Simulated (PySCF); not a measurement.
# C3ErN3 (Er(CN)3): the cost of one run

Method: PBE0, Er lcecp-1-SVP with ECP57, C def2-SVP, N def2-SVP; scalar-relativistic core potentials, no spin–orbit coupling; program: PySCF 2.14.0.

1 further run of the same task is left out (for a known fault of the program).

### 1 The system as given

7 atoms, charge 0, spin multiplicity 1.

Bond lengths: Er1–C2 2.415 Å, Er1–C4 2.415 Å, Er1–C6 2.415 Å, C2–N3 1.170 Å, C4–N5 1.170 Å, C6–N7 1.170 Å. Angles: C2–Er1–C4 120.0°, C2–Er1–C6 120.0°, C4–Er1–C6 120.0°, Er1–C2–N3 180.0°, Er1–C4–N5 180.0°, Er1–C6–N7 180.0°.

As a file:

```
Er    0.0000    0.0000    0.0000
C     2.4154    0.0000    0.0000
N     3.5854    0.0000    0.0000
C    -1.2077    2.0918    0.0000
N    -1.7927    3.1050    0.0000
C    -1.2077   -2.0918    0.0000
N    -1.7927   -3.1050    0.0000
```

Formal oxidation states: Er +3. Each metal's 11 4f electrons lie in its core potential, so multiplicities, spins and levels count the valence alone.

### 2 SCF at the start, singlet

Contents of run.py (the lines that set the calculation):

```python
mol = gto.M(atom='''
Er     0.00000     0.00000     0.00000
C      2.41540     0.00000     0.00000
N      3.58540     0.00000     0.00000
C     -1.20770     2.09180     0.00000
N     -1.79270     3.10500     0.00000
C     -1.20770    -2.09180     0.00000
N     -1.79270    -3.10500     0.00000''',
    basis={'Er': 'lcecp-1-SVP', 'C': 'def2-SVP', 'N': 'def2-SVP'},
    ecp={'Er': 'lcecp-1-SVP'},
    charge=0, spin=0)
mf = dft.RKS(mol, xc='PBE0')
mf.grids.atom_grid = (50, 194)  # f atoms: unpruned, at least (60, 302)
mf = mf.density_fit()  # fitting sets: Er AutoAux, C def2-universal-JKFIT, N def2-universal-JKFIT
mf.conv_tol = 1e-08; mf.max_cycle = 55
mf.kernel(dm0)  # dm0: free metal ions and neutral atoms
```

Run with:

```
$ OMP_NUM_THREADS=2 python run.py
```

**Question.** How long does this run take on 2 threads of Arm Neoverse V1, shared host, and how much memory does it need?

About 3.7 s, with a peak of 0.6 GiB.
